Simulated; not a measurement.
# PtCSeS: the cost of one run

Method: DFT PBE+D3(BJ), scalar-relativistic, plane waves, PAW.

3 further runs of the same task are left out: 3 set aside as unsound or not needed.

## 1. Starting point

Symmetry: P1, No. 1, triclinic system. Conventional cell: a = 3.622 Å, b = 3.622 Å, c = 19.572 Å, α = 90.00°, β = 90.00°, γ = 120.00°. Around Pt (site symmetry 1) lie 3 S at 2.42 Å and 3 Se at 2.49 Å and 1 C at 2.60 Å. S (site symmetry 1) is surrounded by 1 C at 1.62 Å. Around Se (site symmetry 1) lie 3 Pt at 2.49 Å. C (site symmetry 1) has 1 S at 1.62 Å as nearest neighbours.

Coordinates:

```
CELL_PARAMETERS angstrom
3.62222 0.00000 0.00000
-1.81111 3.13693 0.00000
0.00000 0.00000 19.57217
ATOMIC_POSITIONS crystal
Pt 0.00000 0.00000 0.27354
S 0.33333 0.66667 0.33579
Se 0.66667 0.33333 0.20437
C 0.66667 0.66667 0.39097
```

This is the geometry of the first run shown, built on a cell relaxed beforehand with the same method.

## 2. What is varied

Atoms count from 1 in the order of the input.

C is moved along a line over the surface and along the normal, above a rigid substrate.

The axes are (1) position of C4 along the first surface vector, from above S2: 6 values from 0.00 to 3.02 Å, periodic; (2) height of C4 above the plane of S2: 8 values from 0.19 to 3.57 Å.

Nothing else is relaxed. Points are written as (first, second).

## 3. The run at (1.21 Å, 1.08 Å)

A dipole layer in the vacuum cancels the field that periodic copies would set up if the slab's two faces differ.

input.yaml

```yaml
crystal:
  lattice:
    - [3.6222162122, 0.0, 0.0]
    - [-1.8111081061, 3.1369312578, 0.0]
    - [0.0, 0.0, 19.5721698016]
  atoms:
    - { symbol: Pt, position: [0.0, 0.0, 0.2735410264] }
    - { symbol: S, position: [0.3333333333, 0.6666666667, 0.335791579] }
    - { symbol: Se, position: [0.6666666667, 0.3333333333, 0.2043718219] }
    - { symbol: C, position: [0.6666666667, 0.6666666667, 0.3909719709], spin: 2.0 }
basis:
  ecutwfc: 420
kpoints:
  mp_grid: { grid: [9, 9, 1] }
hamiltonian:
  xc: pbe
  dispersion: d3bj
scf:
  occupations: { method: gaussian, width: 0.05 }
output:
  forces: true
  eigenvalues: true
  populations: true
magnetization:
  spin_polarized: true
efield:
  axis: 3
  dipole_correction: true
  ramp_width: 0.04
```

The run is started by

```
$ dft run input.yaml --threads 1 --pin off --max-ram 3072MiB --backend cpu --events-out ev --progress --plain --runs-dir out
```

Q: Estimate wall time and peak memory on 1 thread of Intel Xeon 6975P-C (Granite Rapids), shared host.

About 40 s, with a peak of 0.74 GiB.
